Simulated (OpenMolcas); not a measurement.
# A workflow on H2Te (hydrogen telluride)

We compute the energy (UHF/def2-TZVPPD), then the energy (CASSCF(2,2)/def2-TZVPPD), then a single-point energy (CASPT2(2,2)/def2-TZVPPD), then a single-point energy, then the energy (SC-NEVPT2(2,2)/def2-TZVPPD), then a single-point energy, then a single-point energy (MC-PDFT[tPBE](2,2)/def2-TZVPPD) of H2Te (hydrogen telluride). 

Program for the calculation: OpenMolcas 26.06.

## Step 1: The system as given

The species is H2Te (3 atoms), meant as a singlet with charge 0. As SMILES, `[TeH2]`. The Te1–H2 distance was set to 2.484 Å, away from the relaxed value. At this shape a bond of the SMILES string is far longer than usual.

Bond lengths: Te1–H3 1.656 Å.

## Step 2: A single-point energy at UHF/def2-TZVPPD (core potential) (run 1)

mol.xyz

```xyz
3

Te     0.742645    -1.275574     0.255450
H      0.251700     1.159200     0.266100
H     -0.677955    -1.571674    -0.541850
```

step1.inp

```
* H2Te Hartree-Fock
&GATEWAY
BasLib
$CurrDir
Coord
mol.xyz
Basis
def2-TZVPPD
Group
NoSym
&SEWARD
&SCF
UHF
Scramble
0.25
PrOrbitals
1 2
```

The basis set def2-TZVPPD is read from a file made from the Basis Set Exchange's data (not shown).

Started as:

```bash
$ export MOLCAS_MEM=1860
$ pymolcas step1.inp > step1.log
```

Log:

```text
--- Start Module: gateway ---
[...]
--- Stop Module: gateway /rc=_RC_ALL_IS_WELL_ ---
--- Start Module: seward ---
[...]
      Basis functions           93
--- Stop Module: seward /rc=_RC_ALL_IS_WELL_ ---
[...]
--- Start Module: scf ---
[...]
       Convergence after  36 Iterations
[...]
::    Total SCF energy                               -268.0868946585
[...]
      Total spin, S                                     0.4785783840
[...]
      Total electronic charge=   26.000000
      Total            charge=   -0.000000
[...]
      Dipole Moment (debye):
      Origin of the operator (angstrom)=    0.7280   -1.2592    0.2494
                   X= -1.5077E-01               Y= -1.3861E-01               Z= -9.6713E-02           Total=  2.2649E-01
      Quadrupole Moment (debye*angstrom):
[...]
--- Stop Module: scf /rc=_RC_ALL_IS_WELL_ ---
[...]
```

Wall time 13 s (1 thread of Arm Neoverse V2, shared host); peak memory 0.51 GiB.

## Step 3: The energy at CASSCF(2,2)/def2-TZVPPD (core potential) (run 2)

mol.xyz is that of step 2.

step2.inp

```
* H2Te CASSCF

&GATEWAY
 BasLib=$CurrDir
 Coord=mol.xyz
 Basis=def2-TZVPPD
 Group=NoSym

&SEWARD

&RASSCF
 FileOrb=$CurrDir/step1.UnaOrb
 Spin=1
 Nactel=2 0 0
 Inactive=12
 Ras2=2
 OrbListing=Nothing
 OrbAppear=Compact
```

The basis set def2-TZVPPD is read from a file made from the Basis Set Exchange's data (not shown).

Started as:

```bash
$ export MOLCAS_MEM=1860
$ pymolcas step2.inp > step2.log
```

Log:

```text
--- Start Module: gateway ---
[...]
--- Stop Module: gateway /rc=_RC_ALL_IS_WELL_ ---
--- Start Module: seward ---
[...]
      Basis functions           93
--- Stop Module: seward /rc=_RC_ALL_IS_WELL_ ---
[...]
--- Start Module: rasscf ---
[...]
      Number of active orbitals                  2
[...]
      Spin quantum number                      0.0
[...]
      Active orbitals                            2
[...]
      Number of CSFs                             3
[...]
      Number of root(s) required                 1
[...]
      Convergence after 11 iterations
[...]
      printout of CI-coefficients larger than  0.05 for root  1
      energy=    -268.109362
      conf/sym  11     Coeff  Weight
             1  20  -0.94239 0.88811
             3  02   0.33450 0.11189
      Natural orbitals and occupation numbers for root  1
      sym 1:   1.776216   0.223784
      ************************************************************************************************************************
      *                                                    Final results                                                     *
[...]
::    RASSCF root number  1 Total energy:   -268.10936166
[...]
      Total electronic charge=   26.000000
      Total            charge=   -0.000000
[...]
      Dipole Moment (debye):
      Origin of the operator (angstrom)=    0.7280   -1.2592    0.2494
                   X= -1.1774E-01               Y= -3.5901E-01               Z= -1.0381E-01           Total=  3.9182E-01
      Quadrupole Moment (debye*angstrom):
[...]
--- Stop Module: rasscf /rc=_RC_ALL_IS_WELL_ ---
[...]
```

It took 7.2 s on 1 thread of Arm Neoverse V2, shared host; peak memory 0.51 GiB.

## Step 4: The energy at CASPT2(2,2)/def2-TZVPPD (core potential) (run 3)

mol.xyz is that of step 3.

step3.input

```
* H2Te CASPT2
&GATEWAY
BasLib
$CurrDir
Coord
mol.xyz
Basis
def2-TZVPPD
Group
NoSym
&SEWARD
&RASSCF
FileOrb
$CurrDir/step2.RasOrb
Spin
1
Nactel
2 0 0
Inactive
12
Ras2
2
OrbListing
Nothing
OrbAppear
Compact
&CASPT2
IPEA
0.25
Imaginary
0.1
Frozen
4
```

The basis set def2-TZVPPD is read from a file made from the Basis Set Exchange's data (not shown).

Started as:

```bash
$ export MOLCAS_MEM=1860
$ pymolcas step3.input > step3.log
```

Log:

```text
--- Start Module: gateway ---
[...]
--- Stop Module: gateway /rc=_RC_ALL_IS_WELL_ ---
[...]
      Basis functions           93
[...]
--- Start Module: rasscf ---
[...]
      Number of active orbitals                  2
[...]
      Spin quantum number                      0.0
[...]
      Active orbitals                            2
[...]
      Number of CSFs                             3
[...]
      Number of root(s) required                 1
[...]
      Convergence after  4 iterations
[...]
      printout of CI-coefficients larger than  0.05 for root  1
      energy=    -268.109362
      conf/sym  11     Coeff  Weight
             1  20  -0.94240 0.88811
             3  02   0.33450 0.11189
      Natural orbitals and occupation numbers for root  1
      sym 1:   1.776218   0.223782
      ************************************************************************************************************************
      *                                                    Final results                                                     *
[...]
::    RASSCF root number  1 Total energy:   -268.10936166
[...]
      Total electronic charge=   26.000000
      Total            charge=   -0.000000
[...]
      Dipole Moment (debye):
      Origin of the operator (angstrom)=    0.7280   -1.2592    0.2494
                   X= -1.1773E-01               Y= -3.5899E-01               Z= -1.0380E-01           Total=  3.9180E-01
      Quadrupole Moment (debye*angstrom):
[...]
--- Stop Module: rasscf /rc=_RC_ALL_IS_WELL_ ---
[...]
--- Start Module: caspt2 ---
[...]
 ###    WARNING: User changed nr of frozen orbitals.                         ###
 ###############################################################################
[...]
      E2 (Variational):          -0.4565915117
      Total energy:            -268.5659531754
[...]
      Reference weight:           0.89933
[...]
::    CASPT2 Root  1     Total energy:   -268.56595318
[...]
--- Stop Module: caspt2 /rc=_RC_ALL_IS_WELL_ ---
[...]
```

It took 6.3 s on 1 thread of Arm Neoverse V2, shared host; peak memory 0.51 GiB.

## Step 5: The energy at CASPT2[IPEA 0](2,2)/def2-TZVPPD (core potential) (run 4)

mol.xyz is that of step 4.

step4.input

```
&GATEWAY
BasLib
$CurrDir
Coord
mol.xyz
Basis
def2-TZVPPD
Group
NoSym
&SEWARD
&RASSCF
FileOrb
$CurrDir/step2.RasOrb
Spin
1
Nactel
2 0 0
Inactive
12
Ras2
2
OrbListing
Nothing
OrbAppear
Compact
&CASPT2
IPEA
0
Imaginary
0.1
Frozen
4
```

The basis set def2-TZVPPD is read from a file made from the Basis Set Exchange's data (not shown).

Started as:

```bash
$ export MOLCAS_MEM=1860
$ pymolcas step4.input > step4.log
```

Log:

```text
--- Start Module: gateway ---
[...]
--- Stop Module: gateway /rc=_RC_ALL_IS_WELL_ ---
[...]
      Basis functions           93
[...]
--- Start Module: rasscf ---
[...]
      Number of active orbitals                  2
[...]
      Spin quantum number                      0.0
[...]
      Active orbitals                            2
[...]
      Number of CSFs                             3
[...]
      Number of root(s) required                 1
[...]
      Convergence after  4 iterations
[...]
      printout of CI-coefficients larger than  0.05 for root  1
      energy=    -268.109362
      conf/sym  11     Coeff  Weight
             1  20  -0.94240 0.88811
             3  02   0.33450 0.11189
      Natural orbitals and occupation numbers for root  1
      sym 1:   1.776218   0.223782
      ************************************************************************************************************************
      *                                                    Final results                                                     *
[...]
::    RASSCF root number  1 Total energy:   -268.10936166
[...]
      Total electronic charge=   26.000000
      Total            charge=   -0.000000
[...]
      Dipole Moment (debye):
      Origin of the operator (angstrom)=    0.7280   -1.2592    0.2494
                   X= -1.1773E-01               Y= -3.5899E-01               Z= -1.0380E-01           Total=  3.9180E-01
      Quadrupole Moment (debye*angstrom):
[...]
--- Stop Module: rasscf /rc=_RC_ALL_IS_WELL_ ---
[...]
--- Start Module: caspt2 ---
[...]
 ###    WARNING: User changed nr of frozen orbitals.                         ###
 ###############################################################################
[...]
      E2 (Variational):          -0.4587939062
      Total energy:            -268.5681555699
[...]
      Reference weight:           0.89704
[...]
::    CASPT2 Root  1     Total energy:   -268.56815557
[...]
--- Stop Module: caspt2 /rc=_RC_ALL_IS_WELL_ ---
[...]
```

Run time: 6.3 s. Hardware: 1 thread of Arm Neoverse V2, shared host; peak memory 0.51 GiB.

## Step 6: A single-point energy at SC-NEVPT2(2,2)/def2-TZVPPD (core potential) (run 5)

mol.xyz is that of step 5.

step5.inp

```
* H2Te NEVPT2
>>> EXPORT MOLCAS_PRINT=2

&GATEWAY
 BASLIB
 $CurrDir
 COORD
 mol.xyz
 BASIS
 def2-TZVPPD
 GROUP
 NoSym

&SEWARD

&RASSCF
 FILEORB
 $CurrDir/step2.RasOrb
 SPIN
 1
 NACTEL
 2 0 0
 INACTIVE
 12
 RAS2
 2
 ORBLISTING
 Nothing
 ORBAPPEAR
 Compact

&CASPT2
 SC-NEVPT2
 FROZEN
 4
```

The basis set def2-TZVPPD is read from a file made from the Basis Set Exchange's data (not shown).

Started as:

```bash
$ export MOLCAS_MEM=1860
$ pymolcas step5.inp > step5.log
```

Log:

```text
--- Start Module: gateway ---
[...]
--- Stop Module: gateway /rc=_RC_ALL_IS_WELL_ ---
[...]
      Basis functions           93
[...]
--- Start Module: rasscf ---
[...]
      Number of active orbitals                  2
[...]
      Spin quantum number                      0.0
[...]
      Active orbitals                            2
[...]
      Number of CSFs                             3
[...]
      Number of root(s) required                 1
[...]
      Convergence after  4 iterations
[...]
      printout of CI-coefficients larger than  0.05 for root  1
      energy=    -268.109362
      conf/sym  11     Coeff  Weight
             1  20  -0.94240 0.88811
             3  02   0.33450 0.11189
      Natural orbitals and occupation numbers for root  1
      sym 1:   1.776218   0.223782
      ************************************************************************************************************************
      *                                                    Final results                                                     *
[...]
::    RASSCF root number  1 Total energy:   -268.10936166
[...]
      Total electronic charge=   26.000000
      Total            charge=   -0.000000
[...]
      Dipole Moment (debye):
      Origin of the operator (angstrom)=    0.7280   -1.2592    0.2494
                   X= -1.1773E-01               Y= -3.5899E-01               Z= -1.0380E-01           Total=  3.9180E-01
      Quadrupole Moment (debye*angstrom):
[...]
--- Stop Module: rasscf /rc=_RC_ALL_IS_WELL_ ---
[...]
--- Start Module: caspt2 ---
[...]
 ###    WARNING: User changed nr of frozen orbitals.                         ###
 ###############################################################################
[...]
      E2 (Variational):          -0.4551029098
[...]
      E2 (Variational):          -0.4550540161
      Total energy:            -268.5644156799
[...]
      Reference weight:           0.90035
[...]
::    SC-NEVPT2 Root  1     Total energy:   -268.56441568
[...]
--- Stop Module: caspt2 /rc=_RC_ALL_IS_WELL_ ---
[...]
```

It took 6 s on 1 thread of Arm Neoverse V2, shared host; peak memory 0.51 GiB.

## Step 7: A single-point energy at PC-NEVPT2(2,2)/def2-TZVPPD (core potential) (run 6)

mol.xyz is that of step 6.

step6.input

```
* H2Te NEVPT2
>>> EXPORT MOLCAS_PRINT=2

&GATEWAY
 BasLib = $CurrDir
 Coord = mol.xyz
 Basis = def2-TZVPPD
 Group = NoSym

&SEWARD

&RASSCF
 FileOrb = $CurrDir/step2.RasOrb
 Spin = 1
 Nactel = 2 0 0
 Inactive = 12
 Ras2 = 2
 OrbListing = Nothing
 OrbAppear = Compact

&CASPT2
 PC-NEVPT2
 Frozen = 4
```

The basis set def2-TZVPPD is read from a file made from the Basis Set Exchange's data (not shown).

Started as:

```bash
$ export MOLCAS_MEM=1860
$ pymolcas step6.input > step6.log
```

Log:

```text
--- Start Module: gateway ---
[...]
--- Stop Module: gateway /rc=_RC_ALL_IS_WELL_ ---
[...]
      Basis functions           93
[...]
--- Start Module: rasscf ---
[...]
      Number of active orbitals                  2
[...]
      Spin quantum number                      0.0
[...]
      Active orbitals                            2
[...]
      Number of CSFs                             3
[...]
      Number of root(s) required                 1
[...]
      Convergence after  4 iterations
[...]
      printout of CI-coefficients larger than  0.05 for root  1
      energy=    -268.109362
      conf/sym  11     Coeff  Weight
             1  20  -0.94240 0.88811
             3  02   0.33450 0.11189
      Natural orbitals and occupation numbers for root  1
      sym 1:   1.776218   0.223782
      ************************************************************************************************************************
      *                                                    Final results                                                     *
[...]
::    RASSCF root number  1 Total energy:   -268.10936166
[...]
      Total electronic charge=   26.000000
      Total            charge=   -0.000000
[...]
      Dipole Moment (debye):
      Origin of the operator (angstrom)=    0.7280   -1.2592    0.2494
                   X= -1.1773E-01               Y= -3.5899E-01               Z= -1.0380E-01           Total=  3.9180E-01
      Quadrupole Moment (debye*angstrom):
[...]
--- Stop Module: rasscf /rc=_RC_ALL_IS_WELL_ ---
[...]
--- Start Module: caspt2 ---
[...]
 ###    WARNING: User changed nr of frozen orbitals.                         ###
 ###############################################################################
[...]
      E2 (Variational):          -0.4551029098
[...]
      E2 (Variational):          -0.4550540161
      Total energy:            -268.5644156799
[...]
      Reference weight:           0.90035
[...]
::    PC-NEVPT2 Root  1     Total energy:   -268.56446457
[...]
--- Stop Module: caspt2 /rc=_RC_ALL_IS_WELL_ ---
[...]
```

It took 6 s on 1 thread of Arm Neoverse V2, shared host; peak memory 0.51 GiB.

## Step 8: The energy at MC-PDFT[tPBE](2,2)/def2-TZVPPD (core potential) (run 7)

mol.xyz is that of step 7.

step7.input

```
* H2Te MC-PDFT
>>> EXPORT MOLCAS_PRINT=2

&GATEWAY
  BasLib=$CurrDir
  Coord=mol.xyz
  Basis=def2-TZVPPD
  Group=NoSym

&SEWARD

&RASSCF
  FileOrb=$CurrDir/step2.RasOrb
  Spin=1
  Nactel=2 0 0
  Inactive=12
  Ras2=2
  OrbListing=Nothing
  OrbAppear=Compact

&MCPDFT
  KSDFT=T:PBE
```

The basis set def2-TZVPPD is read from a file made from the Basis Set Exchange's data (not shown).

Started as:

```bash
$ export MOLCAS_MEM=1860
$ pymolcas step7.input > step7.log
```

Log:

```text
--- Start Module: gateway ---
[...]
--- Stop Module: gateway /rc=_RC_ALL_IS_WELL_ ---
[...]
      Basis functions           93
[...]
--- Start Module: rasscf ---
[...]
      Number of active orbitals                  2
[...]
      Spin quantum number                      0.0
[...]
      Active orbitals                            2
[...]
      Number of CSFs                             3
[...]
      Number of root(s) required                 1
[...]
      Convergence after  4 iterations
[...]
      printout of CI-coefficients larger than  0.05 for root  1
      energy=    -268.109362
      conf/sym  11     Coeff  Weight
             1  20  -0.94240 0.88811
             3  02   0.33450 0.11189
      Natural orbitals and occupation numbers for root  1
      sym 1:   1.776218   0.223782
      ************************************************************************************************************************
      *                                                    Final results                                                     *
[...]
::    RASSCF root number  1 Total energy:   -268.10936166
[...]
      Total electronic charge=   26.000000
      Total            charge=   -0.000000
[...]
      Dipole Moment (debye):
      Origin of the operator (angstrom)=    0.7280   -1.2592    0.2494
                   X= -1.1773E-01               Y= -3.5899E-01               Z= -1.0380E-01           Total=  3.9180E-01
      Quadrupole Moment (debye*angstrom):
[...]
--- Stop Module: rasscf /rc=_RC_ALL_IS_WELL_ ---
[...]
--- Start Module: mcpdft ---
[...]
 ###    WARNING: Deprecation warning: KSDF should be replaced                ###
 ###    with FUNC keyword                                                    ###
 ###############################################################################
[...]
::    MCPDFT root number  1 Total energy:   -269.11758412
--- Stop Module: mcpdft /rc=_RC_ALL_IS_WELL_ ---
[...]
```

Wall time 6 s (1 thread of Arm Neoverse V2, shared host); peak memory 0.51 GiB.

## Step 9: What came out

| quantity | value |
| --- | --- |
| run 1, UHF/def2-TZVPPD: total energy | -268.08689 Eh |
| run 1, UHF/def2-TZVPPD: dipole moment | 0.23 D |
| run 1, UHF/def2-TZVPPD: HOMO energy | -8.74 eV |
| run 1, UHF/def2-TZVPPD: LUMO energy | -0.01 eV |
| run 1, UHF/def2-TZVPPD: HOMO–LUMO gap | 8.73 eV |
| run 1, UHF/def2-TZVPPD: ⟨S²⟩ | 0.708 |
| run 2, CASSCF(2,2)/def2-TZVPPD: total energy | -268.10936 Eh |
| run 2, CASSCF(2,2)/def2-TZVPPD: dipole moment (CASSCF density) | 0.39 D |
| run 3, CASPT2(2,2)/def2-TZVPPD: total energy | -268.56595 Eh |
| run 3, CASPT2(2,2)/def2-TZVPPD: dipole moment (CASSCF density) | 0.39 D |
| run 4, CASPT2[IPEA 0](2,2)/def2-TZVPPD: total energy | -268.56816 Eh |
| run 4, CASPT2[IPEA 0](2,2)/def2-TZVPPD: dipole moment (CASSCF density) | 0.39 D |
| run 5, SC-NEVPT2(2,2)/def2-TZVPPD: total energy | -268.56442 Eh |
| run 5, SC-NEVPT2(2,2)/def2-TZVPPD: dipole moment (CASSCF density) | 0.39 D |
| run 6, PC-NEVPT2(2,2)/def2-TZVPPD: total energy | -268.56446 Eh |
| run 6, PC-NEVPT2(2,2)/def2-TZVPPD: dipole moment (CASSCF density) | 0.39 D |
| run 7, MC-PDFT[tPBE](2,2)/def2-TZVPPD: total energy | -269.11758 Eh |
| run 7, MC-PDFT[tPBE](2,2)/def2-TZVPPD: dipole moment (CASSCF density) | 0.39 D |

**Reading.** ⟨S²⟩ (run 1, UHF/def2-TZVPPD) is 0.71 where a pure singlet has 0.00: the reference is spin-contaminated. Mulliken charges (run 1, UHF/def2-TZVPPD) run from -0.06 on H3 to +0.09 on Te1; in a basis this large or diffuse they mean little. Mulliken charges (run 2, CASSCF(2,2)/def2-TZVPPD) run from -0.06 on H3 to +0.09 on Te1; in a basis this large or diffuse they mean little. Mulliken charges (run 7, MC-PDFT[tPBE](2,2)/def2-TZVPPD) of the CASSCF density run from -0.06 on H3 to +0.09 on Te1; in a basis this large or diffuse they mean little.
